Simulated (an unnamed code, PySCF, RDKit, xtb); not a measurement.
# Which structure has the formula CH2GeOSn?, part 2 of 2

Task: start from the formula CH2GeOSn, draw up candidate structures, narrow them down in stages, and characterise the one that lies lowest at 200 K.

xtb, the unnamed code and PySCF; isolated molecules. The steps go on from the part before.

**11. c067a at CCSD(T)/def2-SVP**

input.yaml reads:

```yaml
crystal:
  periodic: [false, false, false]
  atoms:
    - {symbol: C, position_ang: [-3.208147, -1.331054, 0.655591]}
    - {symbol: Ge, position_ang: [-2.092715, -1.213305, -0.845200]}
    - {symbol: O, position_ang: [-3.009254, -2.890733, -1.449895]}
    - {symbol: Sn, position_ang: [-3.664480, -3.355570, 0.636494]}
    - {symbol: H, position_ang: [-3.254760, -0.610581, 1.483133]}
    - {symbol: H, position_ang: [-2.484449, -3.495397, -1.995552]}
basis:
  gaussian: {orbitals: def2-SVP}
correlation: {method: ccsd_t, frozen_orbitals: {O: 1, Sn: 4, H: 0, Ge: 9, C: 1}}
total_charge: 0
```

Started as:

```console
$ dft run input.yaml --threads 1 --pin off --max-ram 2610MiB --events-out events.jsonl --progress --plain --runs-dir runs
```

Output, shortened:

```text
Warning: RAYON_NUM_THREADS=1 ignored (pool sized by the plan → 1); use --threads N
Functional definition: HF
  name "HF"
[...]
1038 factors; integrals over basis functions are off by at most 7.0e-4 eV
[...]
mean field -65368.16410846 eV, -2402.2357228528 hartree, gradient 8.1e-6 eV, S^2 0.000000; 1 other end points of the search recorded, 0 dependent functions left out
15 core orbitals not correlated: weight in the atoms' cores, before any rotation towards them, 1.000 or more for the frozen orbitals, at most 0.000 for the correlated occupied ones
reference -65368.16410846 eV, -2402.2357228528 hartree; 20, 20 occupied and 61, 61 virtual orbitals, 1038 factors
second order -17.13481543 eV of doubles, -0.00000000 eV of singles
cycle   1  -16.78417243 eV  change    3.5e-1 eV  update   1.3e-1
[...]
cycle  12  -17.50533254 eV  change   -1.4e-5 eV  update   1.2e-5
perturbative correction -0.70679204 eV, -0.0259741285 hartree
Total energy: -65386.37623304 eV, -2402.9050060864 hartree
```

It took 20 s on 1 thread of Arm Neoverse V1, shared host.

For c103a the log finds that unrestricted Hartree-Fock orbitals lie lower, a sign to watch the closed-shell reference there.

**12. The ranking**

Energies in kcal/mol from c548a; G adds the thermal terms to the CCSD(T)/def2-SVP + MP2/def2-TZVPP - MP2/def2-SVP energy.

```csv
label,SMILES,spin,"r2SCAN-D4/def2-SVP, relaxed",HF/def2-SVP,MP2/def2-SVP,CCSD(T)/def2-SVP + MP2/def2-TZVPP - MP2/def2-SVP,G,share at equilibrium,T1
c548a,[CH2]1[Ge][O][Sn]1 ‡,singlet,0.0,0.0,0.0,0.0,0.0,100.0 %,0.019
c067a,[CH]1[Ge][OH][Sn]1 ‡,singlet,10.6,8.2,9.1,11.7,12.0,< 0.1 %,0.015
c103a,[CH]1[O][Sn][GeH]1 ‡,singlet,21.7,32.3,30.0,31.2,30.0,< 0.1 %,0.023
```

‡ marks the bonded skeleton alone, with all bonds drawn single: no Lewis structure was assigned that passes a check against the bond lengths.

Lowest found: c548a, `[CH2]1[Ge][O][Sn]1` ‡, a singlet of point group C1. Bond lengths: C1–Ge2 2.019 Å, Ge2–O3 1.815 Å, C1–Sn4 2.225 Å, O3–Sn4 2.057 Å, C1–H5 1.111 Å, C1–H6 1.102 Å. Angles: C1–Ge2–O3 86.7°, Ge2–C1–Sn4 88.4°, Ge2–O3–Sn4 99.7°, C1–Sn4–O3 75.9°, Ge2–C1–H5 102.1°, Ge2–C1–H6 125.0°, Sn4–C1–H5 99.8°, Sn4–C1–H6 127.4°, H5–C1–H6 109.2°.

```xyz
6

C    -2.7800   -1.7644   -0.8838
Ge   -2.7986   -1.2744    1.0744
O    -3.4513   -2.9404    1.3773
Sn   -2.7180   -3.9064   -0.2845
H    -3.8533   -1.6760   -1.1553
H    -2.1688   -1.2676   -1.6540
```

‡ marks the bonded skeleton alone, with all bonds drawn single: no Lewis structure was assigned that passes a check against the bond lengths.

**13. Density, orbitals and dipole (PBE0/def2-TZVPD)**

input.yaml reads:

```yaml
crystal:
  periodic: [false, false, false]
  atoms:
    - {symbol: C, position_ang: [-2.779998, -1.764387, -0.883819]}
    - {symbol: Ge, position_ang: [-2.798631, -1.274404, 1.074389]}
    - {symbol: O, position_ang: [-3.451283, -2.940403, 1.377342]}
    - {symbol: Sn, position_ang: [-2.717990, -3.906417, -0.284510]}
    - {symbol: H, position_ang: [-3.853308, -1.675993, -1.155299]}
    - {symbol: H, position_ang: [-2.168777, -1.267569, -1.653951]}
basis:
  gaussian:
    orbitals: def2-TZVPD
hamiltonian:
  xc: pbe0
output: {forces: true, orbitals: {seedname: orbitals}}
```

Started as:

```console
$ dft run input.yaml --threads 1 --pin off --max-ram 2610MiB --events-out events.jsonl --progress --plain --runs-dir runs
```

Output, shortened:

```text
Warning: RAYON_NUM_THREADS=1 ignored (pool sized by the plan → 1); use --threads N
Functional definition: PBE0
  name "PBE0"
[...]
1374 factors; their error is unknown
[...]
mean field -65457.53234767 eV, -2405.5199450678 hartree, gradient 2.8e-5 eV, S^2 0.000000; 0 other end points of the search recorded, 0 dependent functions left out
[...]
reference -65457.53238173 eV, -2405.5199463195 hartree; 35, 35 occupied and 170, 170 virtual orbitals, 1374 factors
Total energy: -65457.53238173 eV, -2405.5199463195 hartree
Atom 0 at    -2.779998    -1.764387    -0.883819 Å, force    -0.024959    -0.035025    -0.161199 eV/Å
Atom 1 at    -2.798631    -1.274404     1.074389 Å, force    -0.116731    -0.234226    -0.121449 eV/Å
Atom 2 at    -3.451283    -2.940403     1.377342 Å, force     0.296233    -0.092392    -0.374463 eV/Å
Atom 3 at    -2.717990    -3.906417    -0.284510 Å, force    -0.234689     0.580951     0.321983 eV/Å
Atom 4 at    -3.853308    -1.675993    -1.155299 Å, force     0.269352    -0.034776     0.062481 eV/Å
Atom 5 at    -2.168777    -1.267569    -1.653951 Å, force    -0.189206    -0.184531     0.272647 eV/Å
Dipole moment:     0.137822    -0.140776    -0.479840 e Å
```

It took 17 s on 1 thread of Arm Neoverse V1, shared host; peak memory 0.58 GiB.

**14. Frequencies after a tight-binding relaxation (GFN2-xTB)**

start.xyz reads:

```xyz
6
c548a
C     -2.779998    -1.764387    -0.883819
Ge    -2.798631    -1.274404     1.074389
O     -3.451283    -2.940403     1.377342
Sn    -2.717990    -3.906417    -0.284510
H     -3.853308    -1.675993    -1.155299
H     -2.168777    -1.267569    -1.653951
```

Started as:

```console
$ xtb start.xyz --gfn 2 --ohess tight
```

Output, shortened:

```text
* xtb version 6.7.1
[...]
          :  # basis functions                  30          :
[...]
          :  # electrons                        20          :
[...]
          :  Hamiltonian                  GFN2-xTB          :
[...]
          :  net charge                          0          :
          :  unpaired electrons                  0          :
[...]
   *** convergence criteria satisfied after 15 iterations ***
[...]
   *** GEOMETRY OPTIMIZATION CONVERGED AFTER 10 ITERATIONS ***
[...]
   *** convergence criteria satisfied after 3 iterations ***
[...]
         ::                     SUMMARY                     ::
         :::::::::::::::::::::::::::::::::::::::::::::::::::::
         :: total energy             -11.283138633434 Eh    ::
         :: gradient norm              0.000611903894 Eh/a0 ::
         :: HOMO-LUMO gap              1.862192849214 eV    ::
         ::.................................................::
         :: SCC energy               -11.323412114303 Eh    ::
         :: -> isotropic ES            0.027997392475 Eh    ::
         :: -> anisotropic ES          0.001211987759 Eh    ::
         :: -> anisotropic XC         -0.000700219235 Eh    ::
         :: -> dispersion             -0.004641694548 Eh    ::
         :: repulsion energy           0.040273480869 Eh    ::
         :: add. restraining           0.000000000000 Eh    ::
         :: total charge               0.000000000000 e     ::
         :::::::::::::::::::::::::::::::::::::::::::::::::::::
[...]
        10        2.0000           -0.3330090              -9.0616 (HOMO)
        11                         -0.2645750              -7.1995 (LUMO)
[...]
     #   Z          covCN         q      C6AA      α(0)
     1   6          3.546    -0.253    26.900     7.589
     2  32          2.205     0.334   239.498    31.900
     3   8          1.523    -0.514    23.296     6.510
     4  50          2.190     0.350   432.304    43.983
     5   1          0.924     0.048     2.339     2.392
     6   1          0.924     0.034     2.524     2.484
[...]
          | TOTAL ENERGY              -11.283138633430 Eh   |
          | TOTAL ENTHALPY            -11.251250026461 Eh   |
          | TOTAL FREE ENERGY         -11.289519557641 Eh   |
          | GRADIENT NORM               0.000611847446 Eh/α |
[...]
```

**15. Electronic excitations (TD-PBE0/def2-SVPD)**

An in-house driver calls PySCF's response routines at TD-PBE0/def2-SVPD; it has no typed input.

Output:

```text
coarse grid: 30752 points
cycle   1  E = -2402.1229049454  dE = -2.062e+01  |g| = 3.029e+00  |ddm| = 1.079e+01
cycle   2  E = -2332.5315564205  dE =  6.959e+01  |g| = 1.074e+01  |ddm| = 4.700e+01
cycle   3  E = -2405.0114468559  dE = -7.248e+01  |g| = 6.657e-01  |ddm| = 4.613e+01
cycle   4  E = -2405.0025593206  dE =  8.888e-03  |g| = 7.306e-01  |ddm| = 2.402e+00
cycle   5  E = -2405.1147044539  dE = -1.121e-01  |g| = 1.627e-01  |ddm| = 9.161e-01
cycle   6  E = -2405.1213768765  dE = -6.672e-03  |g| = 7.170e-02  |ddm| = 2.630e-01
cycle   7  E = -2405.1222838980  dE = -9.070e-04  |g| = 3.871e-02  |ddm| = 8.875e-02
cycle   8  E = -2405.1225709131  dE = -2.870e-04  |g| = 1.177e-02  |ddm| = 4.337e-02
cycle   9  E = -2405.1226087819  dE = -3.787e-05  |g| = 1.768e-03  |ddm| = 1.347e-02
cycle  10  E = -2405.1226103065  dE = -1.525e-06  |g| = 6.187e-04  |ddm| = 5.899e-03
final grid: 60248 points
cycle  11  E = -2405.1225756628  dE = -6.779e-08  |g| = 5.781e-04  |ddm| = 2.707e-03
cycle  12  E = -2405.1225756014  dE =  6.141e-08  |g| = 7.881e-04  |ddm| = 1.650e-03
cycle  13  E = -2405.1225757418  dE = -1.405e-07  |g| = 2.402e-04  |ddm| = 9.390e-04
cycle  14  E = -2405.1225757536  dE = -1.180e-08  |g| = 5.695e-05  |ddm| = 2.475e-04
cycle  15  E = -2405.1225757544  dE = -8.185e-10  |g| = 1.300e-05  |ddm| = 6.819e-05
converged SCF energy = -2405.1225757544

Static polarisability (au): isotropic 88.838, principal 66.956 82.022 117.535

Singlet excitations
state   eV       nm        f      main configurations
  1   2.1880    566.7   0.01002   H->L 0.99
  2   2.8065    441.8   0.01218   H->L+1 0.99
  3   3.6768    337.2   0.00813   H-1->L 0.92
  4   3.7626    329.5   0.00313   H->L+2 0.98
  5   4.3804    283.0   0.02035   H-1->L+1 0.89
  6   4.8186    257.3   0.02452   H-2->L 0.88
  7   5.0842    243.9   0.00522   H-3->L 0.79
  8   5.3448    232.0   0.02615   H->L+3 0.56, H-1->L+2 0.29, H-2->L+1 0.09

Triplet excitations (Tamm-Dancoff, eV): 1.6731 2.0095 3.2841
```

The roots found:

```csv
excited state,energy (eV),strength
1,2.188,0.0100
2,2.807,0.0122
3,3.677,0.0081
4,3.763,0.0031
5,4.380,0.0204
6,4.819,0.0245
7,5.084,0.0052
8,5.345,0.0261
```

**16. The cation at the same geometry (PBE0/def2-TZVPD)**

input.yaml: that of step 13 with these lines changed.

```diff
@@ -10,6 +10,5 @@
 basis:
-  gaussian:
-    orbitals: def2-TZVPD
-hamiltonian:
-  xc: pbe0
-output: {forces: true, orbitals: {seedname: orbitals}}
+  gaussian: {orbitals: def2-TZVPD}
+magnetization: {spin_polarized: true, initial_magnetization: 1}
+hamiltonian: {xc: {name: PBE0}}
+total_charge: 1
```

Started as:

```console
$ dft run input.yaml --threads 1 --pin off --max-ram 2610MiB --events-out events.jsonl --progress --plain --runs-dir runs
```

Output:

```text
Warning: RAYON_NUM_THREADS=1 ignored (pool sized by the plan → 1); use --threads N
Functional definition: PBE0
  name "PBE0"
  parameter a = 0.25
  parameter kappa = 0.804
  parameter beta = 0.06672455060314922
  exchange = (1 - a)*pbe_x(kappa = kappa, mu = beta*pi^2/3) + a*exact_x
  correlation = pbe_c(beta = beta)
1374 factors; their error is unknown
mean field evaluation 1: about -65419.3662 eV, gradient 8.6e1 eV
mean field evaluation 2: about -65221.9041 eV, gradient 1.7e2 eV
mean field evaluation 4: about -65446.0270 eV, gradient 2.7e1 eV
mean field evaluation 8: about -65449.6565 eV, gradient 3.4e-1 eV
mean field evaluation 16: about -65449.9626 eV, gradient 2.7e-3 eV
mean field -65449.96255004 eV, -2405.2417601359 hartree, gradient 2.7e-5 eV, S^2 0.763510; 0 other end points of the search recorded, 0 dependent functions left out
reference -65449.96258505 eV, -2405.2417614226 hartree; 35, 34 occupied and 170, 171 virtual orbitals, 1374 factors
Total energy: -65449.96258505 eV, -2405.2417614226 hartree
```

It took 25 s on 1 thread of Arm Neoverse V1, shared host; peak memory 0.71 GiB.

Difference from the parent: 7.57 eV.

**17. The anion at the same geometry (PBE0/def2-TZVPD)**

input.yaml reads:

```yaml
basis:
  gaussian:
    orbitals: def2-TZVPD
crystal:
  periodic: [false, false, false]
  atoms:
    - symbol: C
      position_ang: [-2.779998, -1.764387, -0.883819]
    - symbol: Ge
      position_ang: [-2.798631, -1.274404, 1.074389]
    - symbol: O
      position_ang: [-3.451283, -2.940403, 1.377342]
    - symbol: Sn
      position_ang: [-2.717990, -3.906417, -0.284510]
    - symbol: H
      position_ang: [-3.853308, -1.675993, -1.155299]
    - symbol: H
      position_ang: [-2.168777, -1.267569, -1.653951]
total_charge: -1
magnetization:
  spin_polarized: true
  initial_magnetization: 1
hamiltonian:
  xc: {name: PBE0}
scf:
  lower_state_search: off
```

Started as:

```console
$ dft run input.yaml --threads 1 --pin off --max-ram 2610MiB --events-out events.jsonl --progress --plain --runs-dir runs
```

Output, shortened:

```text
Warning: RAYON_NUM_THREADS=1 ignored (pool sized by the plan → 1); use --threads N
Functional definition: PBE0
  name "PBE0"
[...]
1374 factors; their error is unknown
[...]
mean field -65458.38919941 eV, -2405.5514337884 hartree, gradient 4.4e-6 eV, S^2 0.756010; 0 other end points of the search recorded, 0 dependent functions left out
reference -65458.38923138 eV, -2405.5514349634 hartree; 36, 35 occupied and 169, 170 virtual orbitals, 1374 factors
Total energy: -65458.38923138 eV, -2405.5514349634 hartree
Checks for a lower state left out: stability, starts, cluster_reference, orbital_swaps, neighbouring_geometries, increment
```

It took 18 s on 1 thread of Arm Neoverse V1, shared host; peak memory 0.63 GiB.

Parent less the species with the added electron: 0.86 eV.

**18. The triplet at the same geometry (PBE0/def2-TZVPD)**

input.yaml reads:

```yaml
basis:
  gaussian:
    orbitals: def2-TZVPD
crystal:
  periodic: [false, false, false]
  atoms:
    - {symbol: C, position_ang: [-2.779998, -1.764387, -0.883819]}
    - {symbol: Ge, position_ang: [-2.798631, -1.274404, 1.074389]}
    - {symbol: O, position_ang: [-3.451283, -2.940403, 1.377342]}
    - {symbol: Sn, position_ang: [-2.717990, -3.906417, -0.284510]}
    - {symbol: H, position_ang: [-3.853308, -1.675993, -1.155299]}
    - {symbol: H, position_ang: [-2.168777, -1.267569, -1.653951]}
total_charge: 0
magnetization:
  spin_polarized: true
  initial_magnetization: 2
hamiltonian:
  xc: pbe0
```

Started as:

```console
$ dft run input.yaml --threads 1 --pin off --max-ram 2610MiB --events-out events.jsonl --progress --plain --runs-dir runs
```

Output:

```text
Warning: RAYON_NUM_THREADS=1 ignored (pool sized by the plan → 1); use --threads N
Functional definition: PBE0
  name "PBE0"
  parameter a = 0.25
  parameter kappa = 0.804
  parameter beta = 0.06672455060314922
  exchange = (1 - a)*pbe_x(kappa = kappa, mu = beta*pi^2/3) + a*exact_x
  correlation = pbe_c(beta = beta)
1374 factors; their error is unknown
mean field evaluation 1: about -65441.0501 eV, gradient 5.9e1 eV
mean field evaluation 2: about -65314.4145 eV, gradient 1.5e2 eV
mean field evaluation 4: about -65454.0790 eV, gradient 1.6e1 eV
mean field evaluation 8: about -65455.4395 eV, gradient 1.0e0 eV
mean field evaluation 16: about -65455.8505 eV, gradient 7.9e-2 eV
mean field evaluation 32: about -65455.8506 eV, gradient 1.5e-5 eV
mean field -65455.85055920 eV, -2405.4581404815 hartree, gradient 1.5e-5 eV, S^2 2.017271; 3 other end points of the search recorded, 0 dependent functions left out
reference -65455.85059441 eV, -2405.4581417754 hartree; 36, 34 occupied and 169, 171 virtual orbitals, 1374 factors
Total energy: -65455.85059441 eV, -2405.4581417754 hartree
```

It took 47 s on 1 thread of Arm Neoverse V1, shared host; peak memory 0.75 GiB.

It lies 1.68 eV above the singlet.

**19. What came out**

The summary covers parts 1 to 2.

| quantity | value |
| --- | --- |
| lowest structure found | [CH2]1[Ge][O][Sn]1 ‡, singlet, C1 |
| next finalist | [CH]1[Ge][OH][Sn]1 ‡, singlet, 12.0 kcal/mol higher in G |
| share at equilibrium, among the finalists | 100.0 % |
| funnel | 159 starts, 106 minima at GFN2-xTB, 20 screening runs, 3 relaxed, 3 ranked |
| harmonic wavenumbers, lowest and highest (r2SCAN-D4/def2-SVP) | 173 and 3135 cm⁻¹ |
| rotational constants, same geometry | 0.2712, 0.04126, 0.03675 cm⁻¹ |
| dipole moment (PBE0/def2-TZVPD) | 2.49 D |
| HOMO energy (PBE0/def2-TZVPD) | -5.76 eV |
| LUMO energy (PBE0/def2-TZVPD) | -2.46 eV |
| HOMO–LUMO gap (PBE0/def2-TZVPD) | 3.30 eV |
| lowest excitation (TD-PBE0/def2-SVPD) | 2.19 eV (f = 0.010) |
| strongest of the states computed, same level | 5.34 eV (f = 0.026) |
| lowest triplet excitation, same level, Tamm-Dancoff | 1.67 eV |
| vertical ionisation energy | 7.57 eV |
| vertical electron affinity | 0.86 eV |
| vertical triplet less singlet | +1.68 eV |

**Reading.** The search ends on `[CH2]1[Ge][O][Sn]1` ‡. The margin of 12.0 kcal/mol over the next finalist is beyond the usual error of the last level; it says nothing of structures that weren't ranked. r2SCAN-D4/def2-SVP, relaxed, HF/def2-SVP and MP2/def2-SVP already put its bonding pattern lowest among the structures in one piece. A large T1 diagnostic among the finalists warns that one reference determinant may not suffice. It concerns: the finalist [CH]1[O][Sn][GeH]1 ‡ (singlet). Spin-orbit coupling, which matters for elements this heavy, is left out. 10 minima inside the window were never screened. Lowest found is not proven lowest: the search is finite, and each finalist counts with one conformer. Patterns outside the rules of the enumeration were met only by chance.

‡ marks the bonded skeleton alone, with all bonds drawn single: no Lewis structure was assigned that passes a check against the bond lengths.
